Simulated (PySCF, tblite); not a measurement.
**C₄H₂FSe₂ radical: geometry, infrared bands and EPR parameters**

What infrared bands and EPR parameters should C₄H₂FSe₂ radical (`FC1=C[Se]C=[C][Se]1`) show?

Programs: tblite 0.8.0 and PySCF 2.14.0, with density-fitted response routines of our own. Each step states its level of theory. These are calculated values for one molecule in the gas phase, unless marked as measured. Atoms are numbered from 0 throughout.

## Step 1: Starting geometry

9 atoms, charge 0, multiplicity 2; geometry from: force field or distance geometry start.

Bonds of the start (Å): F0–C1 1.35, C1–C2 1.35, C2–Se3 1.93, Se3–C4 1.93, C4–C5 1.34, C5–Se6 1.93, Se6–C1 1.93, C2–H7 1.08, C4–H8 1.08.

## Step 2: Optimising the geometry with GFN2-xTB

Job settings and geometry (Å):

```
{"job": {"kind": "relax", "xc": "GFN2-xTB", "basis": "xTB"}, "charge": 0, "multiplicity": 2}
F     -2.429100     0.790900     0.460800
C     -1.303400     0.412500    -0.179100
C     -0.882400    -0.869900    -0.089500
Se     0.807100    -1.397000    -0.847900
C      1.702000    -0.028800     0.186100
C      1.275000     1.240200     0.124000
Se    -0.188700     1.743900    -1.025700
H     -1.466100    -1.583000     0.476800
H      2.499100    -0.302800     0.869300
```

Run with:

```console
> OMP_NUM_THREADS=1 python probes_run.py task.json out
```

One launch serves the whole session: the jobs run in the order shown.

Standard output:

```text
step      E/eV     max force
  0    -557.99602    2.221
  1    -558.11184    1.527
  2    -558.19635    0.957
  3    -558.24563    0.776
  4    -558.26547    0.692
  5    -558.31796    0.389
  6    -558.32671    0.350
  7    -558.34602    0.431
  8    -558.35754    0.374
  9    -558.37033    0.421
 10    -558.37862    0.307
 11    -558.38664    0.302
 12    -558.39288    0.255
 13    -558.39851    0.241
 14    -558.40459    0.228
 15    -558.41008    0.229
 16    -558.41436    0.180
 17    -558.41661    0.102
 18    -558.41760    0.074
 19    -558.41844    0.084
 20    -558.41953    0.102
 21    -558.42066    0.102
 22    -558.42142    0.070
 23    -558.42170    0.039
 24    -558.42180    0.036
 25    -558.42190    0.033
 26    -558.42203    0.038
 27    -558.42217    0.037
 28    -558.42229    0.030
 29    -558.42238    0.032
 30    -558.42246    0.026
 31    -558.42252    0.021
 32    -558.42255    0.012
 33    -558.42257    0.011
 34    -558.42257    0.009
```

Along the way: (not every step is listed)

```tsv
step	energy from step 0 (eV)	largest force (eV/Å)
0	0.0000	2.2215
1	-0.1158	1.5266
2	-0.2003	0.9566
3	-0.2496	0.7761
4	-0.2695	0.6920
5	-0.3219	0.3895
6	-0.3307	0.3505
7	-0.3500	0.4306
8	-0.3615	0.3744
10	-0.3826	0.3074
12	-0.3969	0.2552
14	-0.4086	0.2284
16	-0.4183	0.1799
18	-0.4216	0.0740
20	-0.4235	0.1018
22	-0.4254	0.0698
24	-0.4258	0.0361
26	-0.4260	0.0380
28	-0.4263	0.0303
29	-0.4264	0.0318
30	-0.4264	0.0262
31	-0.4265	0.0210
32	-0.4265	0.0117
33	-0.4265	0.0112
34	-0.4265	0.0093
```

Distances of close pairs at the start and the end, largest changes first:

```tsv
bond	before (Å)	after (Å)	change (Å)
C5–Se6	1.928	1.831	-0.097
Se3–C4	1.934	1.997	+0.063
C2–Se3	1.925	1.876	-0.049
C4–C5	1.340	1.294	-0.046
C1–Se6	1.932	1.900	-0.032
C1–C2	1.353	1.336	-0.017
C4–H8	1.085	1.075	-0.010
F0–C1	1.349	1.346	-0.003
```

The end geometry stands in the next job.

## Step 3: Harmonic vibrations with GFN2-xTB

Job settings and geometry (Å):

```
{"job": {"kind": "ir", "xc": "GFN2-xTB", "basis": "xTB"}, "charge": 0, "multiplicity": 2}
F     -2.504746     0.773446     0.303292
C     -1.284731     0.402651    -0.127082
C     -0.911731    -0.878395    -0.063320
Se     0.779594    -1.559787    -0.504825
C      1.776033     0.035294     0.167318
C      1.342098     1.236302    -0.041813
Se    -0.232552     1.863187    -0.734214
H     -1.618524    -1.623310     0.277076
H      2.668120    -0.243393     0.698390
```

Standard output:

```text
mode    cm-1     km/mol
  1      93.8      0.09
  2     161.6      3.28
  3     225.0     10.43
  4     266.9      6.58
  5     338.7      7.27
  6     346.7      3.81
  7     364.1      0.49
  8     399.6      2.19
  9     459.2     16.39
 10     485.9     53.82
 11     586.4     80.91
 12     696.1     17.44
 13     710.9     39.58
 14     744.5     17.13
 15    1038.4    199.94
 16    1060.5     25.23
 17    1146.1     20.76
 18    1540.1      6.72
 19    1605.5     87.01
 20    3041.3      1.85
 21    3094.3      0.62
```

The strongest bands and the atoms that carry them (share of the mass-weighted mode):

```tsv
cm⁻¹	km/mol	atoms
486	53.8	C2 34 %, C1 23 %, C4 19 %, Se6 12 %
586	80.9	C5 65 %, Se6 13 %, C4 11 %
696	17.4	H8 78 %, C4 16 %
711	39.6	H7 63 %, C2 27 %
1038	199.9	C1 46 %, F0 33 %, C2 12 %
1060	25.2	H8 91 %
1146	20.8	H7 75 %, C1 17 %
1606	87.0	C5 55 %, C4 42 %
```

## Step 4: g tensor and hyperfine couplings: B3LYP/def2-TZVP-core+pcH-1

Settings changed since step 3:

```diff
@@ -1,2 +1,2 @@
-{"job": {"kind": "ir", "xc": "GFN2-xTB", "basis": "xTB"}, "charge": 0, "multiplicity": 2}
+{"job": {"kind": "epr", "basis": "pcH-1"}, "charge": 0, "multiplicity": 2}
 F     -2.504746     0.773446     0.303292
```

With the program's defaults for keys left out, this is: UKS B3LYP, def2-TZVP-core on Se, pcH-1 on C F H, non-relativistic, mean-field spin-orbit, GIAO.

Standard output:

```text
UKS, coarse grid
  cycle   1  E = -5056.41963256  |g| = 2.10e+00
  cycle   2  E = -5056.22756090  |g| = 1.15e+00
  cycle   3  E = -5056.10810401  |g| = 9.82e-01
  cycle   4  E = -5056.48760828  |g| = 3.46e-01
  cycle   5  E = -5056.55307535  |g| = 1.01e-01
  cycle   6  E = -5056.55673014  |g| = 6.45e-02
  cycle   7  E = -5056.55882154  |g| = 2.02e-02
  cycle   8  E = -5056.55906290  |g| = 7.37e-03
  cycle   9  E = -5056.55916083  |g| = 4.33e-03
  cycle  10  E = -5056.55918537  |g| = 2.59e-03
  cycle  11  E = -5056.55919737  |g| = 1.33e-03
  cycle  12  E = -5056.55920125  |g| = 6.35e-04
UKS, final grid
  cycle   1  E = -5056.55920318  |g| = 7.61e-04
  cycle   2  E = -5056.55920261  |g| = 1.45e-03
  cycle   3  E = -5056.55920364  |g| = 1.65e-04
  cycle   4  E = -5056.55920370  |g| = 1.24e-04
  cycle   5  E = -5056.55920375  |g| = 8.94e-05
  cycle   6  E = -5056.55920376  |g| = 4.78e-05
  cycle   7  E = -5056.55920377  |g| = 1.86e-05
E = -5056.55920377 Eh   <S^2> = 0.7615 (exact 0.7500)
g shifts (ppm)      1          2          3
  rmc          -199       -199       -199
  gc             60         -7          1
  oz_so      -17476       -138      27210
  total      -17524       -330      27094
hyperfine (MHz)  atom isotope    a_iso     a_fc   dipolar eigenvalues
    0   19F     -11.21     -10.62    -22.67      5.77     16.90
    1   13C      -4.63      -4.06    -10.47      1.42      9.04
    2   13C       3.06       2.79     -6.68     -5.55     12.23
    3  77Se      36.53      35.18   -127.11   -109.07    236.18
    4   13C      48.49      48.12     -6.10     -5.14     11.24
    5   13C     271.97     272.83    -57.10    -47.14    104.24
    6  77Se     147.96     153.07    -77.05    -56.29    133.34
    7    1H      19.17      19.11     -3.47     -1.82      5.29
    8    1H      33.03      33.05     -6.27     -1.64      7.91
```

Run time: 5.8 min. Hardware: 1 thread of Arm Neoverse V2, shared host; peak memory 1.3 GiB.

Principal g values 1.98480, 2.00199, 2.02941; g(iso) = 2.00540, against 2.00232 for a free electron.

Hyperfine couplings, nucleus by nucleus at this fixed geometry (no averaging over rotations):

```tsv
nuclei	isotope	a(iso) (MHz)	a(iso) (G, at g = 2.0023)	largest dipolar term (MHz)
C5	13C	272.0	97.0	104.2
Se6	77Se	148.0	52.8	133.3
C4	13C	48.5	17.3	11.2
Se3	77Se	36.5	13.0	236.2
H8	1H	33.0	11.8	7.9
H7	1H	19.2	6.8	5.3
F0	19F	-11.2	-4.0	-22.7
C1	13C	-4.6	-1.7	-10.5
C2	13C	3.1	1.1	12.2
```

Mulliken spin populations:

```tsv
atom	value (e)
F0	0.00
C1	-0.03
C2	0.07
Se3	0.23
C4	-0.07
C5	0.68
Se6	0.10
H7	0.01
H8	0.01
```

In first order the couplings over 0.8 MHz of 1H, 19F give 8 distinct lines over 22.6 G.

Orbitals, density, ELF and potential are computed afterwards from the orbital file.

ELF in a plane through or near 6 of the atoms.

Ten even steps from '0' (0.00) to '9' (1.00):
```
0000000000000000000000000000
0000000000000000000000000000
0000000002455310000000000000
0000000026888630000000000000
0000000037999740037730000000
0000000027898741499992000000
0000000004765655899993000000
0000256423664675589850000000
0000799986763464244100000000
0001799970562137883012100000
0000247642872016334678520000
0000001368774127316758620000
0000001473727447754788520000
0000003788467434521576210000
0000004888765446750011000000
0000002565225889871000000000
0000000121014899873000000000
0000000000003788751000000000
0000000000000223100000000000
0000000000000000000000000000
```
The map spans 10.6 Å across and 9.1 Å up, centred on the molecule. Atoms in the plane (x, y in Å): F0 (2.5, -0.8), C1 (1.3, -0.4), C2 (0.9, 0.8), C4 (-1.8, 0.0), C5 (-1.4, -1.2), H7 (1.7, 1.6).

On the surface of density 0.002 e/bohr³ the electrostatic potential runs from -0.54 V near F0 to 1.30 V near H7.

The spin density lies nearest to C5 52 %; Se3 19 %; Se6 12 %.

## Step 5: Outcome

```
                                 quantity                  value
strongest single infrared mode (GFN2-xTB)  1038 cm⁻¹, 200 km/mol
             zero-point energy (GFN2-xTB)          26.3 kcal/mol
                           g(iso) (B3LYP)                2.00540
                                     ⟨S²⟩     0.761 (exact 0.75)
                           largest a(iso)   13C on C5, 272.0 MHz
    surface potential, least and greatest     -0.54 V and 1.30 V
```

What this shows: Over 34 steps the energy fell by 0.427 eV; of the close pairs, C5–Se6 changed most, 1.928 to 1.831 Å. All 21 modes are real, so the xTB geometry is a minimum. The strongest single mode, at 1038 cm⁻¹, moves mainly C1 and F0. GFN2-xTB is a fitted tight-binding method: band positions and strengths are rough. Its intensities can rank the bands wrongly. The largest share of the spin, 0.68 e, sits on C5. The isotropic g lies 3.1 ppt above the free-electron value. The hyperfine terms hold no scalar relativity, which the heavier nuclei need.
